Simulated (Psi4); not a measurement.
# revPBE/6-31G(d) (spherical functions) run of CHF3O3S (triflic acid)

Aim: the vertical ionisation energy of CHF3O3S (triflic acid) at revPBE/6-31G* (spherical functions), from 2 runs. The job is set up through a Python script.

The results are computed with Psi4 1.11.

## (1) Starting point

CHF3O3S: 9 atoms, total charge 0, spin state singlet. SMILES: `O=S(=O)(O)C(F)(F)F`. The shape is that of a PBE0-D4/def2-TZVP optimisation. This is one conformer, not always the lowest.

Bond lengths: O1–S2 1.422 Å, S2–O3 1.414 Å, S2–O4 1.577 Å, S2–C5 1.848 Å, C5–F6 1.327 Å, C5–F7 1.320 Å, C5–F8 1.319 Å, O4–H9 0.968 Å. Some angles: O1–S2–O3 123.8°, O1–S2–O4 109.3°, O1–S2–C5 106.8°, O3–S2–O4 107.4°, O3–S2–C5 107.2°, O4–S2–C5 99.5°, S2–C5–F6 109.4°, S2–C5–F7 108.8°, S2–C5–F8 110.4°, F6–C5–F7 109.4°.

## (2) A single-point energy at revPBE/6-31G(d) (spherical functions)

Contents of calc.py:

```python
import psi4

psi4.set_memory(2200000000)
psi4.set_num_threads(1)
psi4.core.set_output_file('psi4.out', False)

mol = psi4.geometry("""
0 1
O      2.76446145    -1.09957494     1.86277863
S      0.56408325    -1.47198327     0.36730607
O      0.27302763    -3.47265521    -1.37944338
O     -1.83821219    -1.47011244     2.13183784
C      0.00591484     1.50560150    -1.37048608
F     -0.14467743     3.40479515     0.26112236
F      1.91690039     1.89751180    -2.92437008
F     -2.11823181     1.36784046    -2.66884131
H     -1.42328503    -0.66140414     3.72009595
units bohr
symmetry c1
no_reorient
no_com
""")

psi4.set_options({
    'basis': '6-31G*',
    'puream': True,
    'e_convergence': 1e-09,
    'd_convergence': 1e-08,
    'scf_type': 'pk',
    'dft_radial_points': 99,
    'dft_spherical_points': 590,
})

E, wfn = psi4.energy('REVPBE', return_wfn=True)
psi4.oeprop(wfn, 'DIPOLE', 'WIBERG_LOWDIN_INDICES', 'MAYER_INDICES')
print('E =', round(E, 9))
```

Launch:

```bash
$ python calc.py
```

psi4.out:

```text
[...]
  Running in c1 symmetry.
[...]
  Nuclear repulsion =  572.265529845936271
[...]
  Multiplicity = 1
[...]
  Nalpha       = 37
  Nbeta        = 37
[...]
    Number of basis functions: 118
[...]
   @RKS iter   1:  -961.31886210795585    8.69093e-01   9.10785e-03 DIIS/ADIIS
[...]
   @RKS iter  14:  -961.73108591974938   -7.61702e-12   4.73334e-09 DIIS
[...]
    Orbital Energies [Eh]
    ---------------------
    Doubly Occupied:
       1A    -88.318701     2A    -24.343527     3A    -24.342066
       4A    -24.341537     5A    -18.865250     6A    -18.809397
       7A    -18.807672     8A    -10.172803     9A     -7.898106
      10A     -5.915879    11A     -5.913539    12A     -5.912033
      13A     -1.246257    14A     -1.156924    15A     -1.156329
      16A     -1.103859    17A     -0.997192    18A     -0.970233
      19A     -0.699902    20A     -0.628420    21A     -0.580387
      22A     -0.557188    23A     -0.555291    24A     -0.488505
      25A     -0.454471    26A     -0.425148    27A     -0.424345
      28A     -0.421668    29A     -0.406601    30A     -0.392297
      31A     -0.390421    32A     -0.364408    33A     -0.347882
      34A     -0.325972    35A     -0.308620    36A     -0.292190
[...]
  @RKS Final Energy:  -961.73108591974938
   => Energetics <=
    Nuclear Repulsion Energy =            572.2655298459362712
    One-Electron Energy =               -2467.2345281591351522
    Two-Electron Energy =                1021.8475084808039810
    DFT Exchange-Correlation Energy =     -88.6095960873544612
    Empirical Dispersion Energy =           0.0000000000000000
    VV10 Nonlocal Energy =                  0.0000000000000000
    Total Energy =                       -961.7310859197493755
[...]
 Multipole Moments:
 ------------------------------------------------------------------------------------
     Multipole            Electronic (a.u.)      Nuclear  (a.u.)        Total (a.u.)
 ------------------------------------------------------------------------------------
 L = 1.  Multiply by 2.5417464519 to convert [e a0] to [Debye]
 Dipole X            :        -14.6244403           14.1176715           -0.5067688
 Dipole Y            :          4.2429769           -3.4869415            0.7560354
 Dipole Z            :         26.3541111          -25.6933400            0.6607712
 Magnitude           :                                                    1.1247323
[...]
```

Standard output:

```text
E = -961.73108592
```

It took 22 s on 1 thread of Intel Xeon 6975P-C (Granite Rapids), shared host; peak memory 0.7 GiB.

## (3) The doublet cation: energy and forces at U-revPBE/6-31G(d) (spherical functions)

Contents of job.py:

```python
import psi4

psi4.set_memory(2200000000)
psi4.set_num_threads(1)
psi4.core.set_output_file('run.log', False)

molecule = psi4.geometry("""
1 2
O      1.462890    -0.581870     0.985740
S      0.298500    -0.778940     0.194370
O      0.144480    -1.837650    -0.729970
O     -0.972740    -0.777950     1.128120
C      0.003130     0.796730    -0.725230
F     -0.076560     1.801740     0.138180
F      1.014380     1.004120    -1.547510
F     -1.120920     0.723830    -1.412290
H     -0.753170    -0.350000     1.968590
symmetry c1
no_reorient
no_com
""")

options = {'basis': '6-31G*', 'reference': 'uks', 'puream': True, 'e_convergence': 1e-09, 'd_convergence': 1e-08, 'scf_type': 'pk', 'dft_radial_points': 99, 'dft_spherical_points': 590, 'maxiter': 100}
psi4.set_options(options)

e_tot, wfn = psi4.gradient("revpbe", return_wfn=True)
psi4.oeprop(wfn, "LOWDIN_CHARGES", "MAYER_INDICES", "MULLIKEN_CHARGES", title="REVPBE")
print('gradient / Eh bohr^-1')
print(e_tot.np.round(6))
print(f'energy = {wfn.energy():.10f} Eh')
```

Launch:

```bash
$ python job.py
```

run.log, cut to the lines that bear on the results:

```text
[...]
  Running in c1 symmetry.
[...]
  Nuclear repulsion =  572.265529984232899
[...]
  Multiplicity = 2
[...]
  Nalpha       = 37
  Nbeta        = 36
[...]
    Number of basis functions: 118
[...]
   @UKS iter   1:  -960.91215887471117    1.27580e+00   8.67574e-03 ADIIS/DIIS
[...]
   @UKS iter  20:  -961.31657821660519   -1.93268e-12   5.79337e-09 DIIS
[...]
   @S^2 Observed:                7.521427146E-01
[...]
  @UKS Final Energy:  -961.31657821660519
   => Energetics <=
    Nuclear Repulsion Energy =            572.2655299842328986
    One-Electron Energy =               -2448.6065941851643402
    Two-Electron Energy =                1003.1758187167617962
    DFT Exchange-Correlation Energy =     -88.1513327324355913
    Empirical Dispersion Energy =           0.0000000000000000
    VV10 Nonlocal Energy =                  0.0000000000000000
    Total Energy =                       -961.3165782166051940
  UHF NO Occupations:
  HONO-2 :   35  A 1.9996382
  HONO-1 :   36  A 1.9995307
[...]
 Multipole Moments:
[...]
  -Total Gradient:
     Atom            X                  Y                   Z
    ------   -----------------  -----------------  -----------------
       1       -0.066670023885    -0.020438838102    -0.039645830720
       2        0.027880575865     0.016480911521    -0.036130159727
       3        0.007939946458     0.053090054612     0.065507501301
       4        0.022936213532     0.000684890587     0.002813818631
       5        0.011688356817    -0.077642131927     0.055041062753
       6       -0.002463365936     0.007559765226    -0.019687266956
       7       -0.014156904799     0.012355473813     0.000792216330
       8        0.010441432059     0.015799356919    -0.002327470435
       9        0.002437396854    -0.007955102924    -0.026377967696
[...]
  Mulliken Charges: (a.u.)
   Center  Symbol    Alpha    Beta     Spin     Total
       1     O     4.26381  4.00319  0.26062 -0.26700
       2     S     7.40238  7.38457  0.01781  1.21305
       3     O     4.25027  3.97569  0.27458 -0.22595
       4     O     4.30380  4.19889  0.10491 -0.50269
       5     C     2.72350  2.59450  0.12901  0.68200
       6     F     4.61212  4.52995  0.08217 -0.14207
       7     F     4.59872  4.53251  0.06621 -0.13123
       8     F     4.59860  4.53091  0.06769 -0.12951
       9     H     0.24680  0.24979 -0.00299  0.50341
   Total alpha = 37.00000, Total beta = 36.00000, Total charge =  1.00000
[...]
```

On the terminal:

```text
gradient / Eh bohr^-1
[[-0.06667  -0.020439 -0.039646]
 [ 0.027881  0.016481 -0.03613 ]
 [ 0.00794   0.05309   0.065508]
 [ 0.022936  0.000685  0.002814]
 [ 0.011688 -0.077642  0.055041]
 [-0.002463  0.00756  -0.019687]
 [-0.014157  0.012355  0.000792]
 [ 0.010441  0.015799 -0.002327]
 [ 0.002437 -0.007955 -0.026378]]
energy = -961.3165782166 Eh
```

Run time: 50 s. Hardware: 1 thread of Intel Xeon 6975P-C (Granite Rapids), shared host; peak memory 0.71 GiB.

## (4) Results

Level: revPBE/6-31G* (spherical functions).

```
                                          quantity          value
                     singlet CHF3O3S: total energy  -961.73109 Eh
                    singlet CHF3O3S: dipole moment         2.86 D
                      singlet CHF3O3S: HOMO energy       -7.85 eV
                      singlet CHF3O3S: LUMO energy       -0.06 eV
                    singlet CHF3O3S: HOMO–LUMO gap        7.78 eV
                      doublet cation: total energy  -961.31658 Eh
doublet cation: HOMO energy (highest over α and β)      -14.96 eV
 doublet cation: LUMO energy (lowest over α and β)      -14.67 eV
                              doublet cation: ⟨S²⟩          0.752
          doublet cation: largest force on an atom     4.931 eV/Å
vertical ionisation energy (to the doublet cation)      11.279 eV
```

The vertical ionisation energy comes to 11.28 eV (260 kcal/mol). −ε(HOMO) before ionisation, 7.85 eV, is 3.43 eV below this ionisation energy. With no_com the log's rotational constants are taken about the origin, not the centre of mass, so they aren't the molecule's.
